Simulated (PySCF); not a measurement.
# C4H7FO3S: a tour of settings, part 2 of 2

PySCF 2.14.0. Atoms count from 0. Earlier steps stand in the parts before.

### Step 5. Indirect couplings: X3LYP/pcseg-1 in water

Job settings and geometry (Å):

```
{"job": {"kind": "j", "xc": "X3LYP", "basis": "pcseg-1", "solvent": "water", "scf": {"level_shift": 0.3}}, "charge": 0, "multiplicity": 1}
C     -2.982312    -0.684898    -0.099248
O     -1.988220     0.067424    -0.786269
C     -0.802000     0.210218    -0.213157
F     -0.647540    -0.478899     0.931073
C      0.208672     0.916695    -0.700572
S      1.734288     1.074909     0.221615
C      2.409104    -0.607550     0.260292
O      2.610957     1.900001    -0.558461
O      1.430137     1.487891     1.561060
H     -3.851597    -0.675947    -0.751916
H     -2.652415    -1.712783     0.068712
H     -3.229445    -0.221471     0.858469
H      0.125169     1.472849    -1.611981
H      2.484740    -0.958901    -0.760211
H      3.389957    -0.551068     0.715644
H      1.752907    -1.229524     0.853539
```

With the program's defaults for keys left out, this is: X3LYP/pcseg-1 indirect spin-spin coupling, non-relativistic, IEF-PCM water.

The log of the run:

```text
final grid: 139416 points
cycle   1  E = -879.5491675646  dE =  2.157e+00  |g| = 1.354e+00  |ddm| = 4.241e+00
cycle   2  E = -879.5958825868  dE = -4.672e-02  |g| = 1.394e+00  |ddm| = 2.241e+00
cycle   3  E = -879.9080197416  dE = -3.121e-01  |g| = 3.329e-01  |ddm| = 7.413e-01
cycle   4  E = -879.9290769147  dE = -2.106e-02  |g| = 7.920e-02  |ddm| = 2.433e-01
cycle   5  E = -879.9304894949  dE = -1.413e-03  |g| = 1.068e-02  |ddm| = 8.769e-02
cycle   6  E = -879.9305423409  dE = -5.285e-05  |g| = 4.959e-03  |ddm| = 2.759e-02
cycle   7  E = -879.9305511351  dE = -8.794e-06  |g| = 1.417e-03  |ddm| = 8.207e-03
cycle   8  E = -879.9305521987  dE = -1.064e-06  |g| = 7.251e-04  |ddm| = 3.220e-03
cycle   9  E = -879.9305524326  dE = -2.339e-07  |g| = 2.568e-04  |ddm| = 1.375e-03
cycle  10  E = -879.9305524761  dE = -4.348e-08  |g| = 1.175e-04  |ddm| = 6.131e-04
cycle  11  E = -879.9305524860  dE = -9.940e-09  |g| = 5.536e-05  |ddm| = 2.952e-04
cycle  12  E = -879.9305524882  dE = -2.210e-09  |g| = 2.798e-05  |ddm| = 1.402e-04
cycle  13  E = -879.9305524888  dE = -5.605e-10  |g| = 1.229e-05  |ddm| = 6.901e-05
level shift removed, Fock matrix diagonalised once more
converged SCF energy = -879.9305524888

Indirect spin-spin couplings (Hz)
  i      j    bonds     total        FC       PSO       DSO        SD
  0 C    3 F    3     16.351    16.735    -0.837     0.162     0.291
  0 C    9 H    1    153.852   153.271    -0.138     0.718         -
  0 C   10 H    1    155.207   154.524    -0.114     0.796         -
  0 C   11 H    1    155.145   154.465    -0.110     0.790         -
  0 C   12 H    4      0.246     0.372     0.197    -0.323         -
  1 O    3 F    2     23.414     3.302    20.231     0.038    -0.157
  1 O    9 H    2    -14.213   -13.566    -0.671     0.024         -
  1 O   10 H    2     -1.587    -1.089    -0.585     0.088         -
  1 O   11 H    2     -1.663    -1.167    -0.583     0.087         -
  1 O   12 H    3     -0.548    -0.755     0.269    -0.062         -
  1 O   14 H    5     -0.367    -0.438    -0.087     0.158         -
  2 C    3 F    1   -262.993  -242.377   -23.425     1.339     1.469
  2 C    9 H    3      9.077     9.279     0.321    -0.522         -
  2 C   10 H    3      1.225     1.416    -0.202     0.012         -
  2 C   11 H    3      0.894     1.051    -0.185     0.028         -
  2 C   12 H    2      3.637     4.752    -1.061    -0.054         -
  2 C   13 H    4      0.306     0.227    -0.028     0.107         -
  2 C   14 H    4      0.493     0.638     0.133    -0.278         -
  3 F    4 C    2     26.000    36.664   -17.647     0.025     6.958
  3 F    5 S    3     -1.825    -1.051    -0.760     0.075    -0.089
  3 F    6 C    4      4.246     4.132     0.211     0.203    -0.300
  3 F    7 O    4      0.189    -0.412     0.440     0.244    -0.084
  3 F    8 O    4     -5.130    -3.955    -1.203    -0.137     0.164
  3 F    9 H    4      3.597     4.525     0.808    -1.557    -0.178
  3 F   10 H    4      2.096     2.044    -0.929     1.107    -0.126
  3 F   11 H    4      1.756     1.659    -0.587     0.866    -0.182
  3 F   12 H    3     19.362    23.421    -2.704    -1.997     0.643
  3 F   14 H    5      0.929     1.265     0.335    -0.649    -0.021
  3 F   15 H    5      2.426     1.918    -2.069     2.240     0.338
  4 C    9 H    4     -0.220    -0.147     0.244    -0.317         -
  4 C   10 H    4      0.657     0.746     0.185    -0.274         -
  4 C   11 H    4      0.839     0.917     0.174    -0.253         -
  4 C   12 H    1    189.856   188.791    -0.190     1.256         -
  4 C   13 H    3     -0.818    -0.933    -0.111     0.226         -
  4 C   14 H    3      3.174     3.436     0.167    -0.429         -
  4 C   15 H    3     -1.033    -1.003    -0.108     0.079         -
  5 S   12 H    2      2.164     2.326    -0.178     0.016         -
  5 S   13 H    2     -0.360    -0.334    -0.072     0.046         -
  5 S   14 H    2     -1.854    -1.826    -0.068     0.040         -
  5 S   15 H    2     -0.295    -0.314    -0.032     0.051         -
  6 C   12 H    3      0.644     0.811     0.129    -0.296         -
  6 C   13 H    1    149.212   147.963     0.390     0.859         -
  6 C   14 H    1    147.153   145.877     0.432     0.845         -
  6 C   15 H    1    148.671   147.421     0.343     0.907         -
  7 O   12 H    3      0.003    -0.058     0.137    -0.076         -
  7 O   13 H    3     -0.047    -0.020    -0.054     0.028         -
  7 O   14 H    3      0.198     0.073     0.088     0.037         -
  7 O   15 H    3     -1.960    -2.485     0.155     0.370         -
  8 O   12 H    3     -0.243    -0.463    -0.055     0.275         -
  8 O   13 H    3     -1.563    -2.077     0.141     0.372         -
  8 O   14 H    3      0.329     0.202     0.058     0.068         -
  8 O   15 H    3     -0.039    -0.018    -0.004    -0.018         -
  9 H   10 H    2    -10.229    -9.593     1.919    -2.555         -
  9 H   11 H    2    -10.149    -9.506     1.932    -2.575         -
  9 H   13 H    7     -0.201    -0.003     0.384    -0.582         -
  9 H   14 H    7     -0.341    -0.014     0.566    -0.894         -
  9 H   15 H    7     -0.210     0.002     0.434    -0.647         -
 10 H   11 H    2     -8.754    -8.259     1.786    -2.280         -
 10 H   12 H    5     -0.774    -0.366     0.800    -1.208         -
 11 H   12 H    5     -0.789    -0.417     0.732    -1.103         -
 11 H   13 H    7     -0.215     0.042     0.467    -0.724         -
 11 H   14 H    7     -0.190     0.118     0.493    -0.801         -
 12 H   15 H    4     -0.594     0.034     0.818    -1.446         -
 13 H   14 H    2    -11.293   -11.062     2.049    -2.279         -
 13 H   15 H    2     -9.732    -9.511     1.990    -2.210         -
 14 H   15 H    2    -11.222   -11.053     1.978    -2.147         -
```

Run time: 34 s. Hardware: 1 thread, shared host.

The basis is not made for couplings: without tight functions at the nuclei these values are rough.

Key values: J(C2,F3) -263.0 Hz, J(C4,H12) 189.9 Hz, J(C0,H9) 154.7 Hz (means over like pairs).

### Step 6. Spin-spin couplings: HF/cc-pVDZ-PP

The job, as its differences from that of step 5:

```diff
@@ -1,2 +1,2 @@
-{"job": {"kind": "j", "xc": "X3LYP", "basis": "pcseg-1", "solvent": "water", "scf": {"level_shift": 0.3}}, "charge": 0, "multiplicity": 1}
+{"job": {"kind": "j", "xc": "HF", "basis": "cc-pVDZ-PP", "scf": {"diis": false, "max_cycle": 90}}, "charge": 0, "multiplicity": 1}
 C     -2.982312    -0.684898    -0.099248
```

Method: HF/cc-pVDZ-PP.

The log of the run:

```text
KeyError: 'Element c (Z=6) not found in basis cc-pVDZ-PP version 0'
```

Why it failed: The basis cc-pVDZ-PP has no functions for an element of the molecule, so the input was refused before any integral. The remedy is to choose a basis that covers all elements.

### Step 7. Side by side: spin-spin couplings

Couplings (Hz), each a mean over the pairs like the one named, with basis size and wall time:

```
                   run   C2–F3  C4–H12  C0–H9  C6–H13  F3–C4  O1–F3  F3–H12  functions  time
          PBE0/cc-pVDZ  -253.5   175.0  141.6   136.7   29.0   22.0    15.1        165  32 s
X3LYP/pcseg-1 in water  -263.0   189.9  154.7   148.3   26.0   23.4    19.4        165  34 s
```

### Step 8. Results

This closing draws on all 2 parts.

| quantity | value |
| --- | --- |
| ¹³C shifts against TMS (PBE0/pcSseg-1) | 172.7, 99.7, 55.8, 50.6 ppm |
| ¹H shifts against TMS (PBE0/pcSseg-1, means over atoms taken as alike) | 5.36, 4.03, 2.77 ppm |
| ¹⁷O shifts against H2O (PBE0/pcSseg-1, means over atoms taken as alike) | 232.4, 113.9 ppm |
| ¹⁹F shifts against CFCl3 (PBE0/pcSseg-1) | -78.6 ppm |
| ³³S shifts against CS2 (PBE0/pcSseg-1) | 285 ppm |
| lowest singlet (PBE0/def2-SVPD) | 6.47 eV (192 nm), f = 0.160 |
| brightest single state of those computed | state 3, 6.61 eV, f = 0.207 |
| lowest triplet | 4.31 eV |
| largest coupling of the table (PBE0/cc-pVDZ) | ¹J(C,F) C2–F3, -253.5 Hz |
| range of J(C2,F3), mean over like pairs | -263.0 to -253.5 Hz |
| property runs in this session | 5, of which 1 failed and 0 gave unsound results |

What this shows: Single values in the summary come from the first run of each kind that ended normally (PBE0/pcSseg-1; PBE0/def2-SVPD; PBE0/cc-pVDZ), which need not be the best level. C2 (alkene carbon bearing oxygen) lies farthest downfield among carbon, at 172.7 ppm; an sp2 carbon further deshielded by the attached heteroatom. H12 (hydrogen on a β carbon of an enol-ether or enamine type C=C) lies farthest downfield among hydrogen, at 5.36 ppm; attached to an sp2 carbon and in the plane of the double bond. At PBE0/pcSseg-1: Shielding is most anisotropic at S5 (span 339 ppm, paramagnetic term -831 ppm). The first singlet state (HOMO→LUMO 0.47, HOMO−1→LUMO 0.26) lies at 6.47 eV and is bright; of the 6 states computed, the strongest absorption comes from state 3 at 6.61 eV. The lowest triplet lies 2.17 eV below the lowest singlet (triplets in Tamm-Dancoff, singlets in full TDDFT). In the run at PBE0/cc-pVDZ, the largest coupling of the table is C2–F3, -253.5 Hz, of which the Fermi-contact term gives -234.8 Hz. Couplings across rotatable bonds belong to this one conformer; where others are populated, the observed values are averages. The coupling C2–F3, as a mean over pairs of its kind, runs from -263.0 Hz (X3LYP/pcseg-1 in water) to -253.5 Hz (PBE0/cc-pVDZ). Couplings from bases without tight functions are rough.
